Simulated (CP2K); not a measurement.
**CH6AsB (SMILES B[AsH]C): GFN2-xTB**

What is the vertical electron affinity of CH6AsB at GFN2-xTB? 

Program for the calculation: CP2K 2026.2.

## 1. The system as given

CH6AsB: 9 atoms, total charge 0, spin state singlet. SMILES: `B[AsH]C`. The shape comes from GFN2-xTB, which is rough for such elements, and wasn't checked as a minimum.

Bond lengths: B1–As2 1.975 Å, As2–C3 1.988 Å, B1–H4 1.173 Å, B1–H5 1.171 Å, As2–H6 1.505 Å, C3–H7 1.090 Å, C3–H8 1.088 Å, C3–H9 1.089 Å. Some angles: B1–As2–C3 99.6°, B1–As2–H6 96.1°, C3–As2–H6 96.3°, As2–B1–H4 120.6°, As2–B1–H5 121.4°, As2–C3–H7 108.7°, As2–C3–H8 111.8°, As2–C3–H9 110.6°, H4–B1–H5 117.5°, H7–C3–H8 108.6°.

## 2. Energy and forces at GFN2-xTB

Contents of mol.inp:

```
&GLOBAL
 PROJECT_NAME mol
 RUN_TYPE ENERGY_FORCE
 PRINT_LEVEL MEDIUM
&END GLOBAL

&FORCE_EVAL
 METHOD QUICKSTEP
 &DFT
  CHARGE 0
  MULTIPLICITY 1
  # Quickstep
  &QS
   METHOD XTB
   EPS_DEFAULT 1.0E-10
   &XTB
    GFN_TYPE TBLITE
    &TBLITE
     METHOD GFN2
    &END TBLITE
    CHECK_ATOMIC_CHARGES F
   &END XTB
  &END QS
  # no periodic images
  &POISSON
   PERIODIC NONE
   POISSON_SOLVER ANALYTIC
  &END POISSON
  &SCF
   SCF_GUESS ATOMIC
   EPS_SCF 1.0E-06
   MAX_SCF 150
   ADDED_MOS 8
   &DIAGONALIZATION
    ALGORITHM STANDARD
   &END DIAGONALIZATION
   &MIXING
    METHOD DIRECT_P_MIXING
    ALPHA 0.4
   &END MIXING
  &END SCF
  &PRINT
   &MOMENTS
    PERIODIC F
    REFERENCE COM
    MAX_MOMENT 1
   &END MOMENTS
   &MO ON
    ENERGIES T
    OCCUPATION_NUMBERS T
    NDIGITS 6
    &EACH
     QS_SCF 0
    &END EACH
    ADD_LAST NUMERIC
   &END MO
   &HIRSHFELD OFF
   &END HIRSHFELD
  &END PRINT
 &END DFT
 &SUBSYS
  # vacuum box
  &CELL
   ABC [angstrom] 12.3 13.5 13.8
   PERIODIC NONE
  &END CELL
  &COORD
   B      5.534390     7.540890     5.669740
   As     5.939700     7.548610     7.603070
   C      6.539300     5.665990     7.822970
   H      4.985100     6.629140     5.178050
   H      5.715050     8.487260     5.003940
   H      7.314900     8.146090     7.476950
   H      5.668950     5.012740     7.766560
   H      7.244300     5.373330     7.046990
   H      7.007980     5.524330     8.796060
  &END COORD
 &END SUBSYS
 &PRINT
  &FORCES ON
  &END FORCES
 &END PRINT
&END FORCE_EVAL
```

Launch:

```sh
$ OMP_NUM_THREADS=1 cp2k.psmp mol.inp > mol.out
```

Output:

```text
CP2K| version string:                                       CP2K version 2026.2
[...]
 GLOBAL| Method name                                                        CP2K
[...]
 GLOBAL| Run type                                                   ENERGY_FORCE
[...]
                             - Atoms:                                          9
[...]
                             - Spherical basis functions:                     23
[...]
 Number of electrons:                                                         18
[...]
  *** SCF run converged in    18 steps ***
[...]
  Fermi energy:                                                -0.29963035769536
[...]
 TB_DIPOLE| Moment [Debye]          0.00265956      -0.25442442       0.45825427
 TB_DIPOLE| Derivative [a.u.]       0.00000000       0.00000000       0.00000000
[...]
 ENERGY| Total FORCE_EVAL ( QS ) energy [hartree]             -8.763273214884606
 FORCES| Atomic forces [hartree/bohr]
 FORCES|   Atom     x               y               z               |f|
 FORCES|      1 -1.21410280E-04  1.02639404E-04 -4.10660029E-05   1.64200243E-04
 FORCES|      2 -4.32985575E-05 -1.67655157E-05  3.79280296E-05   5.99531736E-05
 FORCES|      3  4.43003191E-05 -8.71722194E-05 -1.16595197E-04   1.52170805E-04
 FORCES|      4  6.79066379E-05 -5.48436821E-05  1.97049332E-05   8.94842183E-05
 FORCES|      5  7.19947250E-05 -1.46118312E-05  1.39397119E-06   7.34757728E-05
 FORCES|      6 -7.22657898E-06 -1.67543166E-05 -6.78836462E-06   1.94682424E-05
 FORCES|      7  4.98232050E-05  7.27944763E-05  3.23846466E-06   8.82715990E-05
 FORCES|      8 -1.27050864E-04  9.11141045E-06  9.86803204E-05   1.61129592E-04
 FORCES|      9  6.49613926E-05  5.60227439E-06  3.50384532E-06   6.52965921E-05
 FORCES| Sum    -3.81503639E-17  1.57839508E-16  4.29106891E-17
 FORCES| Total atomic force                                       1.67958589E-16
[...]
```

Wall time 0.84 s (1 thread of Intel Xeon 6975P-C (Granite Rapids), shared host); peak memory 0.19 GiB.

## 3. The doublet anion, same level

Contents of molecule.inp:

```
&GLOBAL
    PROJECT_NAME molecule
    RUN_TYPE ENERGY_FORCE
    PRINT_LEVEL MEDIUM
&END GLOBAL
&FORCE_EVAL
    METHOD QS
    &DFT
        CHARGE -1
        MULTIPLICITY 2
        SPIN_POLARIZED T
        &QS
            METHOD XTB
            EPS_DEFAULT 1.0E-10
            &XTB
                GFN_TYPE TBLITE
                &TBLITE
                    METHOD GFN2
                &END TBLITE
                CHECK_ATOMIC_CHARGES F
            &END XTB
        &END QS
        # isolated system
        &POISSON
            PERIODIC NONE
            POISSON_SOLVER ANALYTIC
        &END POISSON
        &SCF
            SCF_GUESS ATOMIC
            EPS_SCF 1.0E-06
            MAX_SCF 150
            ADDED_MOS 4
            &DIAGONALIZATION
                ALGORITHM STANDARD
            &END DIAGONALIZATION
            &MIXING
                METHOD DIRECT_P_MIXING
                ALPHA 0.4
            &END MIXING
        &END SCF
        &PRINT
            &MOMENTS
                PERIODIC F
                REFERENCE COM
                MAX_MOMENT 1
            &END MOMENTS
            &MO ON
                ENERGIES T
                OCCUPATION_NUMBERS T
                NDIGITS 6
                &EACH
                    QS_SCF 0
                &END EACH
                ADD_LAST NUMERIC
            &END MO
            &HIRSHFELD OFF
            &END HIRSHFELD
        &END PRINT
    &END DFT
    &SUBSYS
        &CELL
            ABC 12.3 13.5 13.8
            PERIODIC NONE
        &END CELL
        &COORD
            B      5.534390     7.540890     5.669740
            As     5.939700     7.548610     7.603070
            C      6.539300     5.665990     7.822970
            H      4.985100     6.629140     5.178050
            H      5.715050     8.487260     5.003940
            H      7.314900     8.146090     7.476950
            H      5.668950     5.012740     7.766560
            H      7.244300     5.373330     7.046990
            H      7.007980     5.524330     8.796060
        &END COORD
    &END SUBSYS
    # extra output
    &PRINT
        &FORCES ON
        &END FORCES
    &END PRINT
&END FORCE_EVAL
```

Launch:

```sh
$ OMP_NUM_THREADS=1 cp2k.psmp -i molecule.inp > molecule.out 2>&1
```

Output:

```text
CP2K| version string:                                       CP2K version 2026.2
[...]
 GLOBAL| Method name                                                        CP2K
[...]
 GLOBAL| Run type                                                   ENERGY_FORCE
[...]
                             - Atoms:                                          9
[...]
                             - Spherical basis functions:                     23
[...]
 Number of electrons:                                                         10
[...]
  *** SCF run converged in    14 steps ***
[...]
  Fermi energy:                                                 0.02558063053867
[...]
 TB_DIPOLE| Moment [Debye]         -0.08423111       0.27018358       4.25061292
 TB_DIPOLE| Derivative [a.u.]       0.00000000       0.00000000       0.00000000
[...]
 ENERGY| Total FORCE_EVAL ( QS ) energy [hartree]             -8.891775823286475
 FORCES| Atomic forces [hartree/bohr]
 FORCES|   Atom     x               y               z               |f|
 FORCES|      1  7.39167022E-03 -3.29084068E-03  6.76856927E-03   1.05489313E-02
 FORCES|      2 -1.62564434E-02  1.84402047E-03 -6.09818358E-04   1.63720568E-02
 FORCES|      3  2.51280517E-03  8.15911997E-04  1.87492091E-03   3.23963434E-03
 FORCES|      4 -1.11334859E-02 -1.24972973E-02 -5.44048517E-03   1.75993132E-02
 FORCES|      5  1.84708154E-04  1.54067247E-02 -8.51275874E-03   1.76030777E-02
 FORCES|      6  1.53523026E-02  5.51827109E-03  4.12218268E-03   1.68266723E-02
 FORCES|      7 -8.24066358E-04 -1.63752964E-03 -2.40650690E-04   1.84891900E-03
 FORCES|      8  5.12587183E-04 -2.32250810E-03 -1.17186882E-03   2.65142717E-03
 FORCES|      9  2.25992234E-03 -3.83675258E-03  3.20990891E-03   5.48921075E-03
 FORCES| Sum     3.33934269E-17 -8.50014503E-17  8.32667268E-17
 FORCES| Total atomic force                                       1.23586874E-16
[...]
```

Run time: 0.9 s. Hardware: 1 thread of Intel Xeon 6975P-C (Granite Rapids), shared host; peak memory 0.19 GiB.

## 4. Results

At GFN2-xTB:

```
                                                 quantity        value
                             singlet CH6AsB: total energy  -8.76327 Eh
singlet CH6AsB: dipole moment (from atomic charges alone)       0.52 D
                              singlet CH6AsB: HOMO energy     -9.93 eV
                              singlet CH6AsB: LUMO energy     -7.26 eV
                            singlet CH6AsB: HOMO–LUMO gap      2.68 eV
                 singlet CH6AsB: largest force on an atom   0.008 eV/Å
                              doublet anion: total energy  -8.89178 Eh
        doublet anion: HOMO energy (highest over α and β)      0.28 eV
         doublet anion: LUMO energy (lowest over α and β)      1.12 eV
                  doublet anion: largest force on an atom   0.905 eV/Å
        vertical electron affinity (to the doublet anion)     3.497 eV
```

In words: A minimal valence basis can't be trusted even for the sign of an electron affinity. xTB total energies overstate such differences by several eV unless an empirical shift is taken off; none is applied here. The dipole (singlet CH6AsB) comes from point charges on the atoms alone, without atomic dipoles, so it is partial. The HOMO (doublet anion) lies at positive energy, 0.28 eV: the electron is unbound at this level or held by a compact basis; values depend on the basis.
